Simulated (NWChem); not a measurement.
System: diethyl ether (C$_{4}$H$_{10}$O); SMILES CCOCC

Program: NWChem. Pople sets run with spherical d functions. Each level has its own optimisation; frequencies are unscaled. Brackets give each atom's bonded neighbours. One conformer.

```csv
level,r C–H [C(CHHH)–H(C)] (Å),r C–O (Å),highest harmonic frequency (cm⁻¹),lowest (cm⁻¹),zero-point energy (kcal/mol),dipole (D)
Hartree-Fock/STO-3G,1.085,1.436,3762,65,102.1,1.26
Hartree-Fock/3-21G,1.083,1.437,3289,63,92.0,1.61
Hartree-Fock/6-31G*,1.085,1.398,3286,51,92.2,1.33
B3LYP/6-31G*,1.095,1.418,3135,60,86.3,1.15
"LDA (Slater exchange, VWN5)/def2-SVP",1.110,1.392,3083,63,82.7,1.03
PBE/def2-SVP,1.109,1.415,3078,59,83.0,1.06
BLYP/def2-SVP,1.109,1.427,3042,58,82.7,1.06
PBE0/def2-SVP,1.100,1.401,3168,55,85.9,1.16
```
